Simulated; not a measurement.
# Nb2SbN: lattice vibrations and screening, part 2 of 4

This session takes Nb2SbN and sets out to find the equilibrium cell, tighten the relaxation for response calculations, compute the phonons at Γ and, if it has a gap, its response to an electric field and read the electric field gradients at the nuclei.

DFT PBE, scalar-relativistic, plane waves, PAW. The steps go on from the part before. This is a trial structure built by rule; it need not be a known or stable form of this composition.

## 4. Full relaxation

input.yaml

```yaml
crystal:
  lattice:
    - [3.2479845573, 0.0, 0.0]
    - [-1.6239922786, 2.8128371377, 0.0]
    - [0.0, 0.0, 6.9429078302]
  atoms:
    - { symbol: Nb, position: [0.3333333333, 0.6666666667, 0.1616095227] }
    - { symbol: Nb, position: [0.6666666667, 0.3333333333, 0.8383904773] }
    - { symbol: Sb, position: [0.0, 0.0, 0.5] }
    - { symbol: "N", position: [0.0, 0.0, 0.0] }
basis:
  ecutwfc: 420
kpoints:
  mp_grid: { grid: [15, 15, 6] }
hamiltonian:
  xc: pbe
scf:
  occupations: { method: gaussian, width: 0.1 }
output:
  forces: true
  stress: true
  eigenvalues: true
relax:
  adjacent_minimum: "off"
  f_tol: 0.005
  max_steps: 80
  cell: { stress_tol: 0.05 }
```

Log:

```text
Warning: RAYON_NUM_THREADS=1 ignored (pool sized by the plan → 1); use --threads N
Engine: dft, aarch64-unknown-linux-gnu
Pseudopotentials: kind: paw
Pseudopotential: Nb, paw, valence charge 13, recommended cutoff 420 eV (normal), Nb.paw
Pseudopotential: Sb, paw, valence charge 15, recommended cutoff 420 eV (normal), Sb.paw
Pseudopotential: N, paw, valence charge 5, recommended cutoff 420 eV (normal), N.paw
Functional definition: PBE
  parameter kappa = 0.804
  parameter beta = 0.06672455060314922
  exchange = pbe_x(kappa = kappa, mu = beta*pi^2/3)
  correlation = pbe_c(beta = beta)
Crystal: 4 atoms, lattice volume = 63.431 Å³
Basis set: ecut = 420 eV, 1259 PW (Γ), exchange–correlation on 48×48×96 points (8 copies of the dense FFT grid, shifted against one another)
Bands: 28, of which v1, the nominal top of the filled ones, is band 23 counted from 1 (22 counted from 0)
Symmetry: 12 space group operations
Space group: P-3m1 (ITA 164), of the structure as read, at distance tolerance 4.0e-5 Å
k-points: 146 of 1350
Non-local potential: Nb, projectors of the file, l = 0: 3, l = 1: 2, l = 2: 2, l = 3: 1
Non-local potential: Sb, projectors of the file, l = 0: 2, l = 1: 2, l = 2: 2, l = 3: 2
Non-local potential: N, projectors of the file, l = 0: 2, l = 1: 2, l = 2: 1
PAW form: soft (Blöchl's): semilocal exchange-correlation on the pseudo side does not see the compensation charge
PAW one-centre angular grid: Nb, 590 points (default); XC on 64 Gauss nodes
PAW one-centre angular grid: Sb, 590 points (default); XC on 64 Gauss nodes
PAW one-centre angular grid: N, 110 points (default); XC on 64 Gauss nodes
Initial density: superposition of atomic densities (neutral atoms: chi_scale 0, normalization atom), corrected by the library's trained network
Initial wavefunctions: pseudopotential atomic-orbital guess
Functional: x = pbe(κ = 0.804, μ = 0.2195149727645171), c = pbe(β = 0.06672455060314922)
SCF iter   1: F=—  HF=-15975.151368 eV  |F-HF|=—  |Δ(HF+E_count)|=         —  Δρ=7.65e-3  dr2=1.76e-1  ethr=1.77e-3  ⟨swp⟩=5.6  Hψ=18121  notcnv=0
preconditioner: auto → Kerker (q_TF=auto, 2.586 Å⁻¹)  [metal: Δε(μ)=0.041 eV  Ē_g=7.413 eV  σ=0.100 eV  W_gap=0.23  n_scr=22 (ndim 8)  ℏωp=20.9 eV  f_vac=0.000  D(μ)=1.41/eV (n_scr^D=4)]
SCF iter   2: F=—  HF=-15975.137143 eV  |F-HF|=—  |Δ(HF+E_count)|=   1.42e-2  Δρ=4.53e-3  dr2=7.48e-2  ethr=3.83e-4  ⟨swp⟩=1.0  Hψ=5257  notcnv=0  defer=1
SCF iter   3: F=—  HF=-15975.126876 eV  |F-HF|=—  |Δ(HF+E_count)|=   1.03e-2  Δρ=8.59e-4  dr2=1.39e-3  ethr=1.63e-4  ⟨swp⟩=2.0  Hψ=4585  notcnv=0  defer=1
SCF iter   4: F=—  HF=-15975.126614 eV  |F-HF|=—  |Δ(HF+E_count)|=   2.62e-4  Δρ=2.48e-4  dr2=4.54e-5  ethr=3.03e-6  ⟨swp⟩=2.0  Hψ=4769  notcnv=0  defer=1
SCF iter   5: F=—  HF=-15975.126607 eV  |F-HF|=—  |Δ(HF+E_count)|=   7.06e-6  Δρ=6.22e-5  dr2=1.91e-6  ethr=9.87e-8  ⟨swp⟩=2.1  Hψ=5627  notcnv=0  defer=31
SCF iter   6: F=—  HF=-15975.126607 eV  |F-HF|=—  |Δ(HF+E_count)|=   7.33e-8  Δρ=1.49e-5  dr2=1.65e-7  ethr=4.15e-9  ⟨swp⟩=2.3  Hψ=6119  notcnv=0  defer=33
SCF iter   7: F=-15975.126607 eV  HF=-15975.126607 eV  |F-HF|=4.70e-9  |Δ(HF+E_count)|=   1.62e-8  Δρ=4.37e-6  dr2=1.36e-8  ethr=2.17e-10  ⟨swp⟩=7.1  Hψ=15909  notcnv=0
SCF 1 converged in 7 iterations: F = -15975.126607 eV  dr2 = 1.36e-8
relax step   1: F+E_penalty+E_count = -15975.12660702 eV  Δ(F+E_penalty+E_count) = +0.000e0 eV  max|allowed force component| = 1.126e-2 eV/Å  Δτ_max = 0.0000 Å  P = -0.007 GPa  Ω = 63.431 Å³  (7 SCF iters, dr2 threshold 1.00e-7 eV, accepted)
Crystal: 4 atoms, lattice volume = 63.368 Å³
Initial density: handed on by an earlier stage of this run
Initial wavefunctions: those handed on with the density
iter 1 solved again at ethr=9.76e-7 eV; its pass at ethr=3.10e-3 eV (dr2=4.49e-4 eV) is discarded
SCF iter   1: F=—  HF=-15975.126869 eV  |F-HF|=—  |Δ(HF+E_count)|=         —  Δρ=4.91e-4  dr2=4.64e-4  ethr=9.76e-7  ⟨swp⟩=2.3  Hψ=21465  notcnv=0
preconditioner: auto → Kerker (q_TF=auto, 2.586 Å⁻¹)  [metal: Δε(μ)=0.020 eV  Ē_g=7.409 eV  σ=0.100 eV  W_gap=0.11  n_scr=22 (ndim 8)  ℏωp=20.9 eV  f_vac=0.000  D(μ)=1.54/eV (n_scr^D=4)]
SCF iter   2: F=—  HF=-15975.126822 eV  |F-HF|=—  |Δ(HF+E_count)|=   4.71e-5  Δρ=3.00e-4  dr2=1.93e-4  ethr=9.76e-7  ⟨swp⟩=1.1  Hψ=4101  notcnv=0
SCF iter   3: F=—  HF=-15975.126787 eV  |F-HF|=—  |Δ(HF+E_count)|=   3.49e-5  Δρ=5.10e-5  dr2=4.53e-6  ethr=4.20e-7  ⟨swp⟩=2.0  Hψ=4631  notcnv=0
iter 4 did not close the SCF: its close was put off for the readings that it lacked (scf_convergence_deferred on its scf_iter line)
SCF iter   4: F=-15975.126786 eV  HF=-15975.126786 eV  |F-HF|=1.04e-7  |Δ(HF+E_count)|=   1.12e-6  Δρ=1.84e-5  dr2=2.17e-7  ethr=9.86e-9  ⟨swp⟩=2.0  Hψ=5180  notcnv=0
iter 5 did not close the SCF: its close was put off for the readings that it lacked (scf_convergence_deferred on its scf_iter line)
SCF iter   5: F=-15975.126786 eV  HF=-15975.126786 eV  |F-HF|=2.11e-9  |Δ(HF+E_count)|=   1.41e-8  Δρ=5.29e-6  dr2=1.34e-8  ethr=4.72e-10  ⟨swp⟩=2.0  Hψ=5550  notcnv=0
SCF iter   6: F=-15975.126786 eV  HF=-15975.126786 eV  |F-HF|=1.80e-10  |Δ(HF+E_count)|=  1.82e-12  Δρ=1.00e-6  dr2=5.99e-10  ethr=2.91e-11  ⟨swp⟩=1.3  Hψ=11711  notcnv=0
SCF 2 converged in 6 iterations: F = -15975.126786 eV  dr2 = 5.99e-10
relax step   2: F+E_penalty+E_count = -15975.12678591 eV  Δ(F+E_penalty+E_count) = -1.789e-4 eV  max|allowed force component| = 1.458e-2 eV/Å  Δτ_max = 0.0014 Å  P = +0.136 GPa  Ω = 63.368 Å³  energy of the carried Pulay correction = +6.557e-5 eV  (6 SCF iters, dr2 threshold 2.49e-7 eV, accepted)
Crystal: 4 atoms, lattice volume = 63.442 Å³
iter 1 solved again at ethr=2.64e-7 eV; its pass at ethr=3.10e-3 eV (dr2=1.22e-4 eV) is discarded
SCF iter   1: F=—  HF=-15975.126814 eV  |F-HF|=—  |Δ(HF+E_count)|=         —  Δρ=2.04e-4  dr2=1.20e-4  ethr=2.64e-7  ⟨swp⟩=2.0  Hψ=21092  notcnv=0
preconditioner: auto → Kerker (q_TF=auto, 2.586 Å⁻¹)  [metal: Δε(μ)=0.024 eV  Ē_g=7.405 eV  σ=0.100 eV  W_gap=0.14  n_scr=22 (ndim 8)  ℏωp=20.8 eV  f_vac=0.000  D(μ)=1.55/eV (n_scr^D=4)]
SCF iter   2: F=—  HF=-15975.126805 eV  |F-HF|=—  |Δ(HF+E_count)|=   9.12e-6  Δρ=1.23e-4  dr2=5.02e-5  ethr=2.61e-7  ⟨swp⟩=1.1  Hψ=4103  notcnv=0
SCF iter   3: F=—  HF=-15975.126798 eV  |F-HF|=—  |Δ(HF+E_count)|=   7.18e-6  Δρ=2.63e-5  dr2=1.35e-6  ethr=1.09e-7  ⟨swp⟩=2.0  Hψ=4593  notcnv=0
iter 4 did not close the SCF: its close was put off for the readings that it lacked (scf_convergence_deferred on its scf_iter line)
SCF iter   4: F=-15975.126797 eV  HF=-15975.126797 eV  |F-HF|=5.52e-8  |Δ(HF+E_count)|=   2.79e-7  Δρ=9.62e-6  dr2=8.87e-8  ethr=2.94e-9  ⟨swp⟩=2.0  Hψ=5243  notcnv=0
iter 5 did not close the SCF: its close was put off for the readings that it lacked (scf_convergence_deferred on its scf_iter line)
SCF iter   5: F=-15975.126797 eV  HF=-15975.126797 eV  |F-HF|=1.12e-9  |Δ(HF+E_count)|=   6.91e-9  Δρ=2.81e-6  dr2=4.41e-9  ethr=1.93e-10  ⟨swp⟩=2.0  Hψ=5327  notcnv=0
SCF iter   6: F=-15975.126797 eV  HF=-15975.126797 eV  |F-HF|=4.00e-11  |Δ(HF+E_count)|=  6.18e-11  Δρ=4.54e-7  dr2=1.44e-10  ethr=9.59e-12  ⟨swp⟩=1.9  Hψ=11666  notcnv=0
SCF 3 converged in 6 iterations: F = -15975.126797 eV  dr2 = 1.44e-10
relax step   3: F+E_penalty+E_count = -15975.12679747 eV  Δ(F+E_penalty+E_count) = -1.157e-5 eV  max|allowed force component| = 7.570e-4 eV/Å  Δτ_max = 0.0012 Å  P = -0.035 GPa  Ω = 63.442 Å³  energy of the carried Pulay correction = -1.151e-5 eV  (6 SCF iters, dr2 threshold 2.21e-7 eV, accepted)
Initial wavefunctions: pseudopotential atomic-orbital guess (no wavefunctions were taken with the density)
iter 1 solved again at ethr=1.76e-8 eV; its pass at ethr=3.10e-3 eV (dr2=8.08e-6 eV) is discarded
SCF iter   1: F=—  HF=-15975.126815 eV  |F-HF|=—  |Δ(HF+E_count)|=         —  Δρ=8.24e-6  dr2=4.21e-9  ethr=1.76e-8  ⟨swp⟩=3.1  Hψ=29120  notcnv=0
preconditioner: auto → Kerker (q_TF=auto, 2.586 Å⁻¹)  [metal: Δε(μ)=0.023 eV  Ē_g=7.406 eV  σ=0.100 eV  W_gap=0.13  n_scr=22 (ndim 8)  ℏωp=20.8 eV  f_vac=0.000  D(μ)=1.55/eV (n_scr^D=4)]
SCF iter   2: F=—  HF=-15975.126814 eV  |F-HF|=—  |Δ(HF+E_count)|=   1.45e-7  Δρ=4.50e-6  dr2=1.36e-9  ethr=9.15e-12  ⟨swp⟩=2.4  Hψ=7500  notcnv=0
iter 3 did not close the SCF: its close was put off for the readings that it lacked (scf_convergence_deferred on its scf_iter line)
SCF iter   3: F=-15975.126814 eV  HF=-15975.126814 eV  |F-HF|=1.82e-12  |Δ(HF+E_count)|=   5.81e-9  Δρ=3.35e-7  dr2=2.81e-11  ethr=2.95e-12  ⟨swp⟩=2.0  Hψ=5529  notcnv=0
iter 4 did not close the SCF: its close was put off for the readings that it lacked (scf_convergence_deferred on its scf_iter line)
SCF iter   4: F=-15975.126814 eV  HF=-15975.126814 eV  |F-HF|=7.28e-12  |Δ(HF+E_count)|=  1.27e-11  Δρ=1.58e-7  dr2=7.46e-12  ethr=1.00e-12  ⟨swp⟩=1.0  Hψ=4088  notcnv=0
iter 5 did not close the SCF: its close was put off for the readings that it lacked (scf_convergence_deferred on its scf_iter line)
SCF iter   5: F=-15975.126814 eV  HF=-15975.126814 eV  |F-HF|=3.64e-12  |Δ(HF+E_count)|=  3.64e-12  Δρ=2.60e-8  dr2=4.85e-13  ethr=1.00e-12  ⟨swp⟩=1.0  Hψ=4088  notcnv=0
iter 6 did not close the SCF: its close was put off for the readings that it lacked (scf_convergence_deferred on its scf_iter line)
SCF iter   6: F=-15975.126814 eV  HF=-15975.126814 eV  |F-HF|=0.00e0  |Δ(HF+E_count)|=    0.00e0  Δρ=2.13e-8  dr2=1.20e-13  ethr=1.00e-12  ⟨swp⟩=1.0  Hψ=4088  notcnv=0
SCF iter   7: F=-15975.126814 eV  HF=-15975.126814 eV  |F-HF|=0.00e0  |Δ(HF+E_count)|=    0.00e0  Δρ=6.98e-9  dr2=1.00e-14  ethr=1.00e-12  ⟨swp⟩=2.0  Hψ=9314  notcnv=0
SCF 4 converged in 7 iterations: F = -15975.126814 eV  dr2 = 1.00e-14
relax step   4: F+E_penalty+E_count = -15975.12681442 eV  Δ(F+E_penalty+E_count) = -1.694e-5 eV  max|allowed force component| = 7.757e-4 eV/Å  Δτ_max = 0.0000 Å  P = -0.035 GPa  Ω = 63.442 Å³  stress off target by 3.80e-2 GPa  SCF on the basis re-selected at this cell (its energy is not comparable with the rows above)  (7 SCF iters)
basis re-selected at this cell: Δ(F+E_penalty+E_count) = -1.694e-5 eV, ΔP = -0.000 GPa vs the last step (what re-selecting the basis moved, of the pressure what is left beyond the Pulay correction that the steps carried, after the strain that the cell walked since its last selection, with what the two solves' SCF thresholds leave and, on support functions, any second-order correction that the steps lacked; it is no measure of the basis error at this ecutwfc). This SCF's stress stands 3.80e-2 GPa from its target on what of the cell is left free (relax.cell.stress_tol is 5.00e-2 GPa) and its largest allowed force component is 7.76e-4 eV/Å (relax.f_tol is 5.00e-3 eV/Å): within both
SCF converged after 7 iterations
Free energy (F): -15975.126814 eV
Harris-Foulkes:  -15975.126814 eV  (|F-HF|=0.00e0)
Internal energy: -15975.119059 eV  (E = F + TS)
E sigma→0 (E₀):  -15975.122937 eV
Entropy (-TS):   -0.007755 eV (-1.939 meV/atom)
Fermi energy:    17.109931 eV
--- Per-component energies (eV) ---
  E_band       = -215.644178
  E_kinetic    = 1129.214923
  E_local      = -2890.036878  (includes V_loc(G=0)·N_el)
  E_nonlocal   = 648.015823
  E_hartree    = 1114.294953
  E_xc         = -551.102429
  E_vxc        = -600.878411  (∫ρ·V_xc dr)
  E_paw        = -10850.645175  (= ΣΔE_a)
  E_vpaw       = -730.549653  (= ΣTr[D̂ρ^β])
  E_aug_tail   = 0.000112  (compensation charges beyond the density's cutoff)
  E_ewald      = -4574.860388
  E_smearing   = -0.007755  (= −TS)
  E_closure    = -0.000000  (closes the sum)
  Σ components = -15975.126814   (vs F -15975.126814, Δ=0.00e0)
--- Forces (eV/Å), atoms counted from 1 ---
  atom   1  Nb     0.00000000    -0.00000000     0.00077567
  atom   2  Nb    -0.00000000     0.00000000    -0.00077567
  atom   3  Sb    -0.00000000     0.00000000     0.00000000
  atom   4  N     -0.00000000     0.00000000     0.00000000
  max |Σ_I F_I| component: 1.85e-17 eV/Å
--- Stress (GPa, compression-positive) ---
       -0.038049       0.000000       0.000000
        0.000000      -0.038049       0.000000
       -0.000000       0.000000      -0.029097
  P = ⅓ Tr σ = -0.0351 GPa (-0.351 kbar)
--- Band table (eV; the first three rows and the last of 146) ---
  k-point 0: bands = ["-38.4070", "-38.2713", "-14.8867", "-14.3165", "-14.3165", "-14.1921", "-14.1921", "-14.1358", "-12.0153", "-12.0153", "-11.9564", "-11.9077", "-11.9077", "0.9487", "5.0614", "9.4173", "10.9695", "10.9695", "13.0807", "15.9331", "15.9331", "16.2013", "17.8080", "17.8080", "18.3302", "18.3302", "18.3592", "18.5176"]
  k-point 1: bands = ["-38.4070", "-38.2714", "-14.8850", "-14.3159", "-14.3159", "-14.1927", "-14.1927", "-14.1381", "-12.0152", "-12.0152", "-11.9561", "-11.9076", "-11.9076", "0.9583", "5.0245", "9.5312", "10.9696", "10.9696", "12.8391", "15.8935", "15.8935", "16.3261", "17.8173", "17.8173", "18.3739", "18.4387", "18.4387", "18.7879"]
  k-point 2: bands = ["-38.4069", "-38.2714", "-14.8815", "-14.3147", "-14.3147", "-14.1940", "-14.1940", "-14.1426", "-12.0152", "-12.0152", "-11.9556", "-11.9076", "-11.9076", "0.9776", "4.9527", "9.7901", "10.9699", "10.9699", "12.3755", "15.8206", "15.8206", "16.4921", "17.8361", "17.8361", "18.4027", "18.6631", "18.6631", "19.5721"]
  k-point 145: bands = ["-38.2823", "-38.2823", "-14.8307", "-14.7432", "-14.7432", "-14.4442", "-14.2311", "-14.2311", "-11.9627", "-11.9627", "-11.9318", "-11.9318", "-11.8897", "1.3432", "8.8824", "10.6699", "10.6699", "11.8119", "13.1181", "13.1181", "13.4223", "15.4237", "15.4237", "18.7675", "18.7675", "19.1401", "19.4112", "19.4112"]
--- Relaxed structure (3 steps of the walk, 3 accepted, 1 SCFs on fresh bases) ---
  F+E_penalty+E_count = -15975.12681442 eV   max|allowed force component| = 7.757e-4 eV/Å   (the final SCF, on the basis selected at the relaxed cell)
  cell:  # Å, volume = 63.4417 Å³
    - [3.251810230137188, -2.8901629713477666e-11, -1.6127889251010615e-20]
    - [-1.6259051150435646, 2.8161502675993773, -1.2038020420213478e-19]
    - [-3.4475055715197077e-20, -3.1703786709945825e-19, 6.927776711758347]
  atoms:
    - { symbol: Nb, position: [0.33333333333333326, 0.6666666666666669, 0.16164115434089582] }
    - { symbol: Nb, position: [0.6666666666666667, 0.3333333333333333, 0.8383588456591043] }
    - { symbol: Sb, position: [3.611118645726067e-35, -3.611118645726067e-35, 0.5] }
    - { symbol: N, position: [1.2989018834584682e-35, -1.961360203130584e-35, -7.807983333506765e-21] }
```

Run time: 47 s. Hardware: 1 thread of an Arm CPU, shared host; peak memory 0.57 GiB.

The steps of the relaxation:

```
step  E - E(step 1) (eV/cell)  largest force component (eV/Å)  pressure (GPa)  volume (Å³)
   1                   0.0000                          0.0113           -0.01        63.43
   2                  -0.0002                          0.0146            0.14        63.37
   3                  -0.0002                          0.0008           -0.04        63.44
   4                  -0.0002                          0.0008           -0.04        63.44
```

Step 1 is the start. Step 4 repeats the geometry before it on a plane-wave basis chosen anew for that cell, so its energy need not be comparable with the rows above.

|  | before | after | change |
| --- | --- | --- | --- |
| a (Å) | 3.248 | 3.252 | +0.1 % |
| b (Å) | 3.248 | 3.252 | +0.1 % |
| c (Å) | 6.943 | 6.928 | -0.2 % |
| volume (Å³/atom) | 15.86 | 15.86 | 0.0 % |
| shortest distance (Å) | 2.185 | 2.186 | 0.0 % |
| space group (0.01 Å) | P-3m1 | P-3m1 | same |

The run keeps the 12 symmetry operations of the start, so it could not have lowered the symmetry.

It is a trial structure (swap of N by Sb on half of its sites in NbN), so another structure or a mixture of phases may lie lower.

(Part 2 of 4 ends here.)
